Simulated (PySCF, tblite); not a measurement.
# C5H12BBrSi: geometry, infrared bands and NMR shifts

Wanted: the infrared bands and NMR shifts of C5H12BBrSi (`CB(C)[Si]1(Br)CCC1`), by calculation.

Computed with tblite 0.8.0 and PySCF 2.14.0, with density-fitted response routines of our own, on a single molecule in the gas phase. Atoms count from 0, in the outputs and in this text.

### 1 The molecule as given

20 atoms, charge 0, multiplicity 1; geometry from: force field or distance geometry start.

Bonds of the start (Å): C0–B1 1.59, B1–C2 1.58, B1–Si3 1.95, Si3–Br4 2.27, Si3–C5 1.86, C5–C6 1.54, C6–C7 1.53, C7–Si3 1.85, C0–H8 1.11, C0–H9 1.10, C0–H10 1.12, C2–H11 1.11, C2–H12 1.11, C2–H13 1.12, C5–H14 1.11, C5–H15 1.10, C6–H16 1.12, C6–H17 1.11, C7–H18 1.11, C7–H19 1.11.

### 2 Relaxing the molecule with GFN2-xTB

Job settings and geometry (Å):

```
{"job": {"kind": "relax", "xc": "GFN2-xTB", "basis": "xTB"}, "charge": 0, "multiplicity": 1}
C     -1.418200    -0.540200    -1.511900
B     -1.371000     0.129600    -0.075900
C     -2.690800     0.604600     0.652900
Si     0.339600     0.358100     0.830400
Br     0.303100     1.300100     2.890900
C      1.471500    -1.110700     0.715700
C      2.463600    -0.362100    -0.189200
C      1.718900     0.973100    -0.240200
H     -1.864800     0.180300    -2.227400
H     -0.412800    -0.813700    -1.851000
H     -2.058400    -1.452400    -1.473200
H     -2.826800     0.060200     1.609900
H     -2.642500     1.698800     0.861200
H     -3.573700     0.406700    -0.001700
H      1.917700    -1.364800     1.703400
H      0.996800    -1.970200     0.216600
H      3.460400    -0.252300     0.298800
H      2.536100    -0.844000    -1.188900
H      1.360500     1.213900    -1.263800
H      2.285900     1.795500     0.240300
```

On the command line:

```console
OMP_NUM_THREADS=1 python probes_run.py task.json out
```

One launch serves the whole session: the jobs run in the order shown.

Output:

```text
step      E/eV     max force
  0    -649.06880    2.073
  1    -649.25236    0.631
  2    -649.33057    0.558
  3    -649.38745    0.530
  4    -649.41400    0.456
  5    -649.43629    0.277
  6    -649.44822    0.320
  7    -649.45687    0.241
  8    -649.46139    0.149
  9    -649.46473    0.149
 10    -649.46736    0.140
 11    -649.46972    0.101
 12    -649.47199    0.106
 13    -649.47428    0.108
 14    -649.47678    0.139
 15    -649.47949    0.108
 16    -649.48197    0.115
 17    -649.48408    0.116
 18    -649.48605    0.151
 19    -649.48793    0.134
 20    -649.48969    0.124
 21    -649.49130    0.120
 22    -649.49275    0.121
 23    -649.49415    0.118
 24    -649.49547    0.078
 25    -649.49650    0.068
 26    -649.49736    0.088
 27    -649.49845    0.126
 28    -649.49991    0.118
 29    -649.50142    0.099
 30    -649.50260    0.068
 31    -649.50357    0.105
 32    -649.50482    0.147
 33    -649.50667    0.151
 34    -649.50882    0.110
 35    -649.51064    0.088
 36    -649.51202    0.094
 37    -649.51328    0.095
 38    -649.51441    0.087
 39    -649.51507    0.048
 40    -649.51534    0.052
 41    -649.51553    0.054
 42    -649.51581    0.051
 43    -649.51625    0.066
 44    -649.51679    0.061
 45    -649.51732    0.048
 46    -649.51781    0.053
 47    -649.51831    0.050
 48    -649.51877    0.058
 49    -649.51909    0.039
 50    -649.51927    0.035
 51    -649.51940    0.026
 52    -649.51952    0.027
 53    -649.51959    0.018
 54    -649.51962    0.009
```

The steps of the relaxation: (not every step is listed)

```csv
step,energy from step 0 (eV),largest force (eV/Å)
0,0.0000,2.0733
1,-0.1836,0.6311
2,-0.2618,0.5580
3,-0.3186,0.5301
4,-0.3452,0.4562
5,-0.3675,0.2772
6,-0.3794,0.3201
7,-0.3881,0.2406
8,-0.3926,0.1489
12,-0.4032,0.1061
16,-0.4132,0.1151
20,-0.4209,0.1236
24,-0.4267,0.0778
28,-0.4311,0.1183
32,-0.4360,0.1475
36,-0.4432,0.0938
40,-0.4465,0.0525
44,-0.4480,0.0610
48,-0.4500,0.0579
49,-0.4503,0.0388
50,-0.4505,0.0354
51,-0.4506,0.0263
52,-0.4507,0.0269
53,-0.4508,0.0181
54,-0.4508,0.0093
```

Close pairs (by a distance rule), those that changed most:

```csv
bond,before (Å),after (Å),change (Å)
Si3–C7,1.851,1.923,+0.071
Si3–C5,1.858,1.923,+0.065
C2–H13,1.117,1.088,-0.029
C6–H16,1.115,1.090,-0.026
C5–H14,1.113,1.088,-0.025
C0–H10,1.115,1.091,-0.024
C2–H12,1.115,1.091,-0.023
C7–H18,1.111,1.088,-0.023
```

The next job starts from the end point, and lists it.

### 3 Harmonic vibrations with GFN2-xTB

Job settings and geometry (Å):

```
{"job": {"kind": "ir", "xc": "GFN2-xTB", "basis": "xTB"}, "charge": 0, "multiplicity": 1}
C     -1.603257    -0.543347    -1.567950
B     -1.449684     0.099884    -0.142482
C     -2.725334     0.597629     0.622746
Si     0.300012     0.291989     0.700283
Br     0.115534     1.264907     2.753357
C      1.599564    -1.121808     0.799173
C      2.532068    -0.361237    -0.160526
C      1.842147     1.014255    -0.192283
H     -2.087564     0.156238    -2.250723
H     -0.676667    -0.869069    -2.036104
H     -2.271128    -1.404906    -1.526212
H     -2.815793     0.097097     1.588571
H     -2.638563     1.656072     0.874812
H     -3.664135     0.460783     0.090723
H      2.044728    -1.257052     1.783088
H      1.305267    -2.103952     0.435719
H      3.564017    -0.317858     0.186369
H      2.530522    -0.819958    -1.149034
H      1.705280     1.411477    -1.195637
H      2.387838     1.759534     0.383074
```

Output:

```text
mode    cm-1     km/mol
  1     -63.0      1.09
  2      21.0      0.54
  3      49.8      0.11
  4      74.5      2.75
  5      78.6      3.37
  6      93.7      6.27
  7     138.3      9.46
  8     148.3      8.26
  9     221.6      0.50
 10     244.4      0.13
 11     336.3     14.16
 12     336.9      1.48
 13     503.4     51.04
 14     571.7     36.47
 15     673.4      0.95
 16     677.7     50.97
 17     699.8      6.05
 18     732.6     87.72
 19     802.0     53.78
 20     822.4     65.13
 21     848.5      2.57
 22     873.6     17.07
 23     875.5     60.47
 24     989.3      0.17
 25    1003.6      0.18
 26    1057.3      0.20
 27    1105.1     97.40
 28    1140.0     78.22
 29    1168.5      0.34
 30    1188.1      3.75
 31    1203.6      1.31
 32    1222.1      0.09
 33    1292.0      0.37
 34    1381.7     50.68
 35    1388.6     24.89
 36    1470.6      0.35
 37    1472.3      2.03
 38    1473.4     10.96
 39    1480.4      0.01
 40    1482.0      9.93
 41    1489.5      1.47
 42    1504.0      0.71
 43    2976.6      3.44
 44    2978.9      7.98
 45    2986.5     11.50
 46    2994.5     14.36
 47    2997.3     34.26
 48    3002.9      9.37
 49    3005.3    100.69
 50    3005.6     37.70
 51    3005.9     54.25
 52    3010.6     18.42
 53    3027.8     14.44
 54    3033.2     38.82
```

Which atoms move in the most intense modes:

```csv
cm⁻¹,km/mol,atoms
733,87.7,"Si3 15 %, H14 12 %, H19 12 %, H16 12 %"
802,53.8,"C7 24 %, C5 24 %, H18 14 %, H15 14 %"
822,65.1,"B1 23 %, H11 15 %, H12 14 %, H8 11 %"
876,60.5,H9 18 %
1105,97.4,"B1 58 %, C0 11 %"
1140,78.2,"B1 64 %, C2 13 %"
3005,100.7,"H14 40 %, H18 27 %"
3006,54.2,"H19 36 %, H15 18 %, H8 11 %, H10 11 %"
```

### 4 Shielding tensors: PBE0/pcSseg-1

Same as in step 3 but for these lines:

```diff
@@ -1,2 +1,2 @@
-{"job": {"kind": "ir", "xc": "GFN2-xTB", "basis": "xTB"}, "charge": 0, "multiplicity": 1}
+{"job": {"kind": "nmr", "xc": "PBE0", "basis": "pcSseg-1"}, "charge": 0, "multiplicity": 1}
 C     -1.603257    -0.543347    -1.567950
```

Method: GIAO PBE0/pcSseg-1 NMR shielding, non-relativistic, gas phase.

Output:

```text
coarse grid: 74488 points
cycle   1  E = -3085.1885511698  dE = -5.255e-01  |g| = 8.682e-01  |ddm| = 4.105e+00
cycle   2  E = -3085.1593603183  dE =  2.919e-02  |g| = 7.262e-01  |ddm| = 1.103e+00
cycle   3  E = -3085.2709688134  dE = -1.116e-01  |g| = 1.883e-01  |ddm| = 7.987e-01
cycle   4  E = -3085.2799646223  dE = -8.996e-03  |g| = 4.664e-02  |ddm| = 2.434e-01
cycle   5  E = -3085.2805272390  dE = -5.626e-04  |g| = 1.127e-02  |ddm| = 5.897e-02
cycle   6  E = -3085.2805568879  dE = -2.965e-05  |g| = 1.038e-03  |ddm| = 1.149e-02
cycle   7  E = -3085.2805570608  dE = -1.729e-07  |g| = 4.679e-04  |ddm| = 1.628e-03
final grid: 156712 points
cycle   8  E = -3085.2805702080  dE = -8.745e-08  |g| = 5.601e-04  |ddm| = 3.374e-03
cycle   9  E = -3085.2805701671  dE =  4.092e-08  |g| = 6.981e-04  |ddm| = 1.481e-03
cycle  10  E = -3085.2805702896  dE = -1.225e-07  |g| = 3.095e-05  |ddm| = 8.289e-04
cycle  11  E = -3085.2805702898  dE = -2.005e-10  |g| = 7.199e-06  |ddm| = 4.408e-05
converged SCF energy = -3085.2805702898

GIAO shielding tensors (ppm)
atom      isotropic    diamagn.    paramagn.     s11        s22        s33       span
  0 C      167.558     253.859     -86.301    137.654    179.321    185.700     48.046
  1 B       -5.270     194.060    -199.330    -72.587    -69.526    126.303    198.890
  2 C      161.546     252.407     -90.861    130.684    173.894    180.059     49.375
  3 Si     309.799     877.253    -567.455    257.720    290.568    381.108    123.388
  4 Br    2593.679    3126.285    -532.606   2408.476   2562.709   2809.851    401.374
  5 C      163.297     255.363     -92.066    142.724    160.461    186.707     43.982
  6 C      165.775     251.257     -85.482    150.767    169.091    177.466     26.699
  7 C      163.328     255.345     -92.017    142.764    160.501    186.720     43.956
  8 H       30.414      29.924       0.490     26.508     28.975     35.758      9.250
  9 H       29.800      33.346      -3.547     25.413     30.148     33.837      8.424
 10 H       30.409      29.929       0.480     26.505     28.980     35.740      9.235
 11 H       30.140      30.097       0.043     24.815     31.817     33.787      8.972
 12 H       30.119      30.107       0.011     24.780     31.825     33.751      8.971
 13 H       30.205      29.338       0.867     26.355     29.316     34.944      8.589
 14 H       29.685      31.059      -1.374     26.101     28.881     34.072      7.971
 15 H       29.927      32.274      -2.347     26.716     27.560     35.505      8.789
 16 H       29.166      29.536      -0.371     24.917     26.376     36.204     11.287
 17 H       29.362      31.337      -1.975     25.704     27.555     34.828      9.123
 18 H       29.930      32.267      -2.337     26.717     27.558     35.515      8.798
 19 H       29.686      31.053      -1.367     26.106     28.881     34.072      7.966
```

It took 59 s on 1 thread of Arm Neoverse V1, shared host; peak memory 1.1 GiB.

Shifts follow as δ = σ(reference) − σ, with reference shieldings (ppm) from runs at the same level and on the same kind of geometry: 1H TMS 31.72, 13C TMS 186.9, 29Si TMS 349.2, 11B BF3·OEt2 100.1, 79Br HBr 2622. The references are single molecules in the gas phase. Atoms listed in one row are averaged.

```csv
atoms,environment,σ (ppm),δ (ppm),δ scaled to CDCl3
"C5, C7",sp3 CH2 bonded to Si,163.3,23.6,21.1
"C0, C2",methyl carbon bonded to B,164.6,22.4,19.9
C6,sp3 CH2 in a ring,165.8,21.2,18.7
H16,hydrogen on an sp3 CH2 in a ring,29.17,2.55,2.51
H17,hydrogen on an sp3 CH2 in a ring,29.36,2.35,2.33
"H14, H19",hydrogen on an sp3 CH2 bonded to Si,29.69,2.03,2.02
"H15, H18",hydrogen on an sp3 CH2 bonded to Si,29.93,1.79,1.79
"H8, H9, H10, H11, H12, H13",hydrogen on a methyl carbon bonded to B,30.18,1.54,1.55
B1,"boron bonded to 2 C, Si",-5.3,105.3,–
Si3,"silicon bonded to 2 C, B, Br, in a 4-membered ring",309.8,39.4,–
Br4,bromine bonded to Si,2594,28,–
```

The scaled column applies a straight-line fit of computed shieldings to shifts measured in CDCl3, with any fitted terms for Cl, Br or S neighbours (root-mean-square error 0.16 ppm for H, 1.9 ppm for C).

Charges from the same density, by scheme (e):

```csv
atoms,Mulliken,IAO,Hirshfeld,ESP fit
"C0, C2",-0.51,-0.56,-0.19,-0.74
B1,0.09,0.08,0.14,0.77
Si3,1.00,0.82,0.31,-0.07
Br4,-0.43,-0.31,-0.15,-0.19
"C5, C7",-0.54,-0.53,-0.16,-0.15
C6,-0.21,-0.25,-0.07,0.01
```

Mayer bond orders: C0–B1 1.07, B1–C2 1.07, B1–Si3 0.91, Si3–Br4 0.88, Si3–C5 0.91, C5–C6 1.02, C6–C7 1.02, C7–Si3 0.91.

Ring of atoms Si3, C5, C6, C7: NICS(0) 2.6, NICS(1) 0.4, NICS(1)zz 5.1 ppm (means of both faces).

### 5 Outcome

```
                                                               quantity                             value
                              strongest single infrared mode (GFN2-xTB)             3005 cm⁻¹, 101 km/mol
                                           zero-point energy (GFN2-xTB)                    100.6 kcal/mol
13C shifts against TMS (PBE0/pcSseg-1, means over atoms taken as alike)              23.6, 22.4, 21.2 ppm
 1H shifts against TMS (PBE0/pcSseg-1, means over atoms taken as alike)  2.55, 2.35, 2.03, 1.79, 1.54 ppm
                            11B shifts against BF3·OEt2 (PBE0/pcSseg-1)                         105.3 ppm
                                29Si shifts against TMS (PBE0/pcSseg-1)                          39.4 ppm
                                79Br shifts against HBr (PBE0/pcSseg-1)                            28 ppm
```

What this shows: Over 54 steps the energy fell by 0.451 eV; of the close pairs, Si3–C7 changed most, 1.851 to 1.923 Å. The lowest mode is imaginary (63i cm⁻¹), so the xTB geometry is not a minimum. Unscaled tight-binding wavenumbers are off by several per cent, some by more. Its intensities can rank the bands wrongly. At PBE0/pcSseg-1: The largest span, 401 ppm, is at Br4, where the paramagnetic term is -533 ppm. Spin-orbit coupling is left out, which matters for shieldings and couplings at and beside the heavy atoms.
